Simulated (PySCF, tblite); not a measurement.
# C₅H₁₁AlSSi: geometry, infrared bands and NMR shifts

Aim: predict the infrared bands and NMR shifts of C₅H₁₁AlSSi (`C#C[C@@H]([CH2][AlH2])[SiH2]SC`).

Computed with tblite 0.8.0 and PySCF 2.14.0, with density-fitted response routines of our own, on a single molecule in the gas phase. Atoms are numbered from 0 throughout.

### 1 The molecule as given

19 atoms, charge 0, multiplicity 1; geometry from: force field or distance geometry start.

Bonds of the start (Å): C0–C1 1.21, C1–C2 1.48, C2–C3 1.52, C3–Al4 2.01, C2–Si5 1.84, Si5–S6 2.13, S6–C7 1.83, C0–H8 1.07, C2–H9 1.12, C3–H10 1.10, C3–H11 1.11, Al4–H12 1.62, Al4–H13 1.62, Si5–H14 1.47, Si5–H15 1.47, C7–H16 1.11, C7–H17 1.10, C7–H18 1.10.

### 2 Optimising the geometry with GFN2-xTB

The job: settings as JSON, then the geometry in Å.

```
{"job": {"kind": "relax", "xc": "GFN2-xTB", "basis": "xTB"}, "charge": 0, "multiplicity": 1}
C     -2.231000    -1.147300     2.133700
C     -1.657400    -1.216500     1.069300
C     -0.937400    -1.298100    -0.216100
C     -1.489700    -0.316600    -1.233200
Al    -1.274900     1.526600    -0.472600
Si     0.868200    -1.138800     0.088200
S      1.710900     0.724600    -0.512300
C      2.937800     1.362400     0.683900
H     -2.751800    -1.078700     3.060400
H     -1.111300    -2.316700    -0.655800
H     -0.948100    -0.362400    -2.193000
H     -2.584800    -0.463400    -1.366400
H     -2.543300     2.277700     0.200700
H     -0.187400     2.511500    -1.155000
H      1.081700    -1.421500     1.519900
H      1.538100    -2.223200    -0.642700
H      2.451000     1.645000     1.634900
H      3.344600     2.278600     0.240100
H      3.775100     0.665900     0.838700
```

The run is started by

```
$ OMP_NUM_THREADS=1 python probes_run.py task.json out
```

This one command runs all jobs of the session in turn.

Output:

```text
step      E/eV     max force
  0    -605.76182    2.306
  1    -605.94762    1.320
  2    -605.98228    4.298
  3    -606.11148    0.917
  4    -606.15375    0.843
  5    -606.20848    0.590
  6    -606.22870    0.554
  7    -606.26056    0.471
  8    -606.28012    0.517
  9    -606.29964    0.457
 10    -606.31697    0.454
 11    -606.33601    0.332
 12    -606.35612    0.397
 13    -606.37611    0.363
 14    -606.39690    0.411
 15    -606.42143    0.434
 16    -606.44613    0.374
 17    -606.46751    0.408
 18    -606.48620    0.352
 19    -606.50481    0.318
 20    -606.52850    0.341
 21    -606.55261    0.333
 22    -606.57128    0.292
 23    -606.58443    0.241
 24    -606.59470    0.265
 25    -606.60618    0.259
 26    -606.62039    0.360
 27    -606.63518    0.403
 28    -606.65082    0.351
 29    -606.66892    0.307
 30    -606.68933    0.362
 31    -606.70513    0.440
 32    -606.72368    0.467
 33    -606.73760    0.305
 34    -606.74782    0.231
 35    -606.75544    0.205
 36    -606.76447    0.297
 37    -606.77534    0.299
 38    -606.78644    0.201
 39    -606.79255    0.165
 40    -606.79584    0.156
 41    -606.79948    0.182
 42    -606.80500    0.170
 43    -606.80936    0.129
 44    -606.81200    0.115
 45    -606.81390    0.135
 46    -606.81624    0.152
 47    -606.81944    0.136
 48    -606.82291    0.154
 49    -606.82600    0.175
 50    -606.82883    0.141
 51    -606.83178    0.127
 52    -606.83498    0.138
 53    -606.83818    0.163
 54    -606.84135    0.165
 55    -606.84479    0.136
 56    -606.84905    0.160
 57    -606.85402    0.165
 58    -606.85874    0.233
 59    -606.86231    0.198
 60    -606.86615    0.166
 61    -606.87072    0.204
 62    -606.87775    0.255
 63    -606.88260    0.187
 64    -606.88628    0.193
 65    -606.89028    0.181
 66    -606.89770    0.256
 67    -606.90367    0.243
 68    -606.91141    0.190
 69    -606.91691    0.185
 70    -606.92066    0.172
 71    -606.92367    0.170
 72    -606.92746    0.158
 73    -606.93263    0.125
 74    -606.93647    0.133
 75    -606.93910    0.143
 76    -606.94231    0.156
 77    -606.94631    0.151
 78    -606.95011    0.132
 79    -606.95286    0.121
 80    -606.95472    0.127
 81    -606.95638    0.079
 82    -606.95785    0.078
 83    -606.95916    0.074
 84    -606.96041    0.089
 85    -606.96197    0.088
 86    -606.96382    0.073
 87    -606.96534    0.063
 88    -606.96610    0.052
 89    -606.96643    0.044
 90    -606.96665    0.037
 91    -606.96691    0.042
 92    -606.96713    0.028
 93    -606.96725    0.030
 94    -606.96733    0.027
 95    -606.96742    0.024
 96    -606.96754    0.028
 97    -606.96765    0.021
 98    -606.96772    0.018
 99    -606.96777    0.019
100    -606.96784    0.020
101    -606.96797    0.028
102    -606.96817    0.033
103    -606.96837    0.025
104    -606.96850    0.022
105    -606.96858    0.023
106    -606.96866    0.057
107    -606.96877    0.056
108    -606.96895    0.033
109    -606.96922    0.061
110    -606.96937    0.043
111    -606.96964    0.039
112    -606.96996    0.064
113    -606.97024    0.056
114    -606.97036    0.023
115    -606.97041    0.019
116    -606.97046    0.028
117    -606.97056    0.048
118    -606.97069    0.052
119    -606.97082    0.035
120    -606.97090    0.021
121    -606.97095    0.032
122    -606.97102    0.036
123    -606.97115    0.031
124    -606.97129    0.024
125    -606.97140    0.018
126    -606.97148    0.021
127    -606.97154    0.019
128    -606.97163    0.020
129    -606.97173    0.027
130    -606.97184    0.032
131    -606.97195    0.029
132    -606.97206    0.022
133    -606.97217    0.022
134    -606.97226    0.021
135    -606.97232    0.016
136    -606.97235    0.013
137    -606.97238    0.011
138    -606.97242    0.014
139    -606.97247    0.013
140    -606.97250    0.010
141    -606.97253    0.011
142    -606.97255    0.010
```

The steps of the relaxation: (not every step is listed)

```tsv
step	energy from step 0 (eV)	largest force (eV/Å)
0	0.0000	2.3061
1	-0.1858	1.3203
2	-0.2205	4.2976
3	-0.3497	0.9166
4	-0.3919	0.8431
5	-0.4467	0.5898
6	-0.4669	0.5536
7	-0.4987	0.4709
8	-0.5183	0.5171
20	-0.7667	0.3407
32	-0.9619	0.4669
44	-1.0502	0.1146
56	-1.0872	0.1598
68	-1.1496	0.1904
80	-1.1929	0.1267
92	-1.2053	0.0276
104	-1.2067	0.0221
116	-1.2086	0.0278
128	-1.2098	0.0200
137	-1.2106	0.0114
138	-1.2106	0.0145
139	-1.2107	0.0127
140	-1.2107	0.0103
141	-1.2107	0.0108
142	-1.2107	0.0098
```

Close pairs (by a distance rule), those that changed most:

```tsv
bond	before (Å)	after (Å)	change (Å)
Al4–S6	3.092	2.472	-0.620
C2–Si5	1.838	1.916	+0.078
Si5–S6	2.131	2.201	+0.070
Al4–H13	1.618	1.550	-0.069
Al4–H12	1.621	1.572	-0.049
C2–C3	1.518	1.555	+0.037
C1–C2	1.476	1.449	-0.027
C3–Al4	2.006	2.030	+0.024
```

The final coordinates are the input of the step that follows.

### 3 Infrared spectrum with GFN2-xTB

The job: settings as JSON, then the geometry in Å.

```
{"job": {"kind": "ir", "xc": "GFN2-xTB", "basis": "xTB"}, "charge": 0, "multiplicity": 1}
C     -2.247179    -1.041218     2.073810
C     -1.654411    -1.189161     1.043258
C     -0.969364    -1.369399    -0.220852
C     -1.414859    -0.265245    -1.220608
Al    -0.683042     1.509591    -0.562051
Si     0.923535    -1.291620     0.062783
S      1.620655     0.632338    -0.747860
C      2.396554     1.429752     0.687224
H     -2.764037    -0.901749     2.976068
H     -1.235606    -2.365404    -0.602339
H     -0.998482    -0.525419    -2.210346
H     -2.504291    -0.349584    -1.345778
H     -0.611773     1.726144     0.993014
H     -0.535958     2.775250    -1.443982
H      1.347183    -1.302418     1.458613
H      1.670342    -2.234271    -0.767906
H      1.630434     1.733115     1.397554
H      2.922673     2.302151     0.313556
H      3.097822     0.736398     1.138708
```

Output:

```text
mode    cm-1     km/mol
  1     -25.5      1.22
  2      81.1      0.16
  3     102.9      0.77
  4     128.3      2.38
  5     133.7      0.37
  6     153.1      1.27
  7     190.0      0.79
  8     196.0      0.31
  9     257.9      5.99
 10     273.5      4.78
 11     370.2      8.54
 12     394.0     63.64
 13     406.0     31.31
 14     446.5     31.01
 15     473.6     40.01
 16     486.7     40.94
 17     542.9     25.04
 18     569.8     28.99
 19     573.3     25.11
 20     617.3     11.70
 21     653.1     22.41
 22     667.6     54.85
 23     698.1    410.22
 24     725.9    164.68
 25     728.4     41.94
 26     732.2    358.34
 27     765.7    489.63
 28     923.1      3.41
 29     946.1      2.73
 30     958.3      2.39
 31    1026.5      7.09
 32    1072.4      0.92
 33    1128.3     10.36
 34    1208.5     14.06
 35    1251.8      5.01
 36    1313.5      0.83
 37    1434.0      6.48
 38    1447.8      7.15
 39    1463.2      6.92
 40    1642.0    227.87
 41    1766.0    362.47
 42    2274.4     18.58
 43    2286.3    252.29
 44    2302.9    196.38
 45    2827.4     52.62
 46    2854.9     46.92
 47    2889.4     38.82
 48    2995.7      0.41
 49    3047.8      3.64
 50    3056.5      1.08
 51    3393.2      4.84
```

Which atoms move in the most intense modes:

```tsv
cm⁻¹	km/mol	atoms
698	410.2	H12 25 %, C2 14 %, H8 13 %
726	164.7	H14 43 %, H15 42 %
732	358.3	H12 19 %, H15 15 %, H13 14 %, C7 13 %
766	489.6	H12 40 %, H13 24 %
1642	227.9	H12 96 %
1766	362.5	H13 96 %
2286	252.3	H15 96 %
2303	196.4	H14 95 %
```

### 4 Nuclear shieldings: PBE0/pcSseg-1

Same as in step 3 but for these lines:

```diff
@@ -1,2 +1,2 @@
-{"job": {"kind": "ir", "xc": "GFN2-xTB", "basis": "xTB"}, "charge": 0, "multiplicity": 1}
+{"job": {"kind": "nmr", "xc": "PBE0", "basis": "pcSseg-1"}, "charge": 0, "multiplicity": 1}
 C     -2.247179    -1.041218     2.073810
```

With the program's defaults for keys left out, this is: GIAO PBE0/pcSseg-1 NMR shielding, non-relativistic, gas phase.

Output:

```text
coarse grid: 17128 points
cycle   1  E = -1126.4151671490  dE =  7.044e-01  |g| = 4.716e-01  |ddm| = 4.072e+00
cycle   2  E = -1126.4126471553  dE =  2.520e-03  |g| = 4.841e-01  |ddm| = 1.183e+00
cycle   3  E = -1126.4765905151  dE = -6.394e-02  |g| = 6.230e-02  |ddm| = 6.169e-01
cycle   4  E = -1126.4775018436  dE = -9.113e-04  |g| = 2.312e-02  |ddm| = 8.419e-02
cycle   5  E = -1126.4776314000  dE = -1.296e-04  |g| = 6.774e-03  |ddm| = 2.973e-02
cycle   6  E = -1126.4776396256  dE = -8.226e-06  |g| = 4.280e-03  |ddm| = 1.004e-02
cycle   7  E = -1126.4776441575  dE = -4.532e-06  |g| = 8.255e-04  |ddm| = 3.684e-03
final grid: 150696 points
cycle   8  E = -1126.5281839323  dE = -2.821e-05  |g| = 8.652e-03  |ddm| = 4.012e-02
cycle   9  E = -1126.5281636416  dE =  2.029e-05  |g| = 1.234e-02  |ddm| = 1.967e-02
cycle  10  E = -1126.5282013387  dE = -3.770e-05  |g| = 2.738e-03  |ddm| = 1.209e-02
cycle  11  E = -1126.5282031542  dE = -1.816e-06  |g| = 3.516e-04  |ddm| = 2.080e-03
cycle  12  E = -1126.5282031855  dE = -3.123e-08  |g| = 7.680e-05  |ddm| = 4.215e-04
cycle  13  E = -1126.5282031870  dE = -1.498e-09  |g| = 1.975e-05  |ddm| = 1.085e-04
cycle  14  E = -1126.5282031871  dE = -1.032e-10  |g| = 4.618e-06  |ddm| = 3.511e-05
converged SCF energy = -1126.5282031871

GIAO shielding tensors (ppm)
atom      isotropic    diamagn.    paramagn.     s11        s22        s33       span
  0 C      108.627     259.693    -151.067     38.422     48.941    238.517    200.095
  1 C       93.508     263.182    -169.675    -14.514      0.532    294.505    309.019
  2 C      169.799     247.880     -78.082    161.858    168.890    178.648     16.791
  3 C      168.389     250.839     -82.450    155.627    164.885    184.657     29.030
  4 Al     387.840     794.485    -406.645    373.257    386.426    403.837     30.580
  5 Si     339.997     879.454    -539.457    253.093    374.203    392.694    139.601
  6 S      722.015    1060.549    -338.533    616.325    682.217    867.504    251.180
  7 C      164.997     250.561     -85.564    144.989    157.689    192.312     47.323
  8 H       29.998      35.131      -5.132     24.858     25.072     40.065     15.206
  9 H       28.779      27.966       0.813     23.919     26.321     36.096     12.177
 10 H       31.117      31.571      -0.454     27.271     28.226     37.853     10.582
 11 H       30.438      29.760       0.678     25.162     28.281     37.872     12.710
 12 H       27.256      30.390      -3.134     25.253     26.285     30.230      4.977
 13 H       27.193      29.412      -2.219     23.219     25.336     33.024      9.804
 14 H       26.861      29.696      -2.835     22.949     26.315     31.320      8.371
 15 H       26.508      29.302      -2.794     21.688     25.137     32.699     11.011
 16 H       28.926      30.282      -1.356     23.276     28.574     34.929     11.653
 17 H       29.337      28.411       0.926     23.667     26.014     38.330     14.663
 18 H       29.463      29.154       0.309     23.651     26.972     37.768     14.117
```

It took 78 s on 1 thread of Arm Neoverse N1, shared host; peak memory 1 GiB.

Shifts follow as δ = σ(reference) − σ, with reference shieldings (ppm) from runs at the same level and on the same kind of geometry: 1H TMS 31.72, 13C TMS 186.9, 29Si TMS 349.2, 33S CS2 504, 27Al AlH4- 490.0. The references are single molecules in the gas phase. Shifts against hydride references such as AlH4− lie on their own scale. Atoms listed in one row are averaged.

```tsv
atoms	environment	σ (ppm)	δ (ppm)
C1	alkyne carbon	93.5	93.4
C0	terminal alkyne carbon	108.6	78.3
C7	methyl carbon bonded to S	165.0	21.9
C3	sp3 CH2 bonded to Al	168.4	18.5
C2	propargylic sp3 CH bonded to Si	169.8	17.1
H15	hydrogen on a silicon bonded to C, S	26.51	5.21
H14	hydrogen on a silicon bonded to C, S	26.86	4.86
H12, H13		27.22	4.49
H9	hydrogen on a propargylic sp3 CH bonded to Si	28.78	2.94
H16, H17, H18	hydrogen on a methyl carbon bonded to S	29.24	2.47
H8	hydrogen on a terminal alkyne carbon	30.00	1.72
H11	hydrogen on an sp3 CH2 bonded to Al	30.44	1.28
H10	hydrogen on an sp3 CH2 bonded to Al	31.12	0.60
Al4		387.8	102.1
Si5	silicon bonded to C, S, 2 H	340.0	9.2
S6		722	-218
```

Charges from the same density, by scheme (e):

```tsv
atoms	Mulliken	IAO	Hirshfeld	ESP fit
C0	-0.40	-0.26	-0.12	-0.41
C1	0.33	-0.03	-0.04	-0.16
C2	-0.53	-0.37	-0.09	0.32
C3	-0.55	-0.59	-0.22	-0.62
Al4	0.77	0.53	0.31	0.75
Si5	0.65	0.71	0.36	0.31
S6	-0.34	-0.02	0.05	-0.18
C7	-0.37	-0.49	-0.10	-0.34
```

Mayer bond orders: C0–C1 2.53, C1–C2 0.93, C2–C3 1.02, C3–Al4 0.75, C2–Si5 0.89, Si5–S6 0.82, S6–C7 0.97.

### 5 Results

```
                                                              quantity                                               value
                             strongest single infrared mode (GFN2-xTB)                                766 cm⁻¹, 490 km/mol
                                          zero-point energy (GFN2-xTB)                                       81.3 kcal/mol
                                13C shifts against TMS (PBE0/pcSseg-1)                    93.4, 78.3, 21.9, 18.5, 17.1 ppm
1H shifts against TMS (PBE0/pcSseg-1, means over atoms taken as alike)  5.21, 4.86, 4.49, 2.94, 2.47, 1.72, 1.28, 0.60 ppm
                             27Al shifts against AlH4- (PBE0/pcSseg-1)                                           102.1 ppm
                               29Si shifts against TMS (PBE0/pcSseg-1)                                             9.2 ppm
                                33S shifts against CS2 (PBE0/pcSseg-1)                                            -218 ppm
```

**Reading.** The optimisation took 142 steps and gained 1.211 eV; among the close pairs (by a distance rule), Al4–S6 changed most, from 3.092 to 2.472 Å. The lowest mode is imaginary (26i cm⁻¹), so the xTB geometry is not a minimum. The strongest single mode, at 766 cm⁻¹, is spread over many atoms; the largest shares are those of H12, H13. Unscaled tight-binding wavenumbers are off by several per cent, some by more. Its intensities can rank the bands wrongly. At PBE0/pcSseg-1: Shielding is most anisotropic at C1 (span 309 ppm, paramagnetic term -170 ppm).
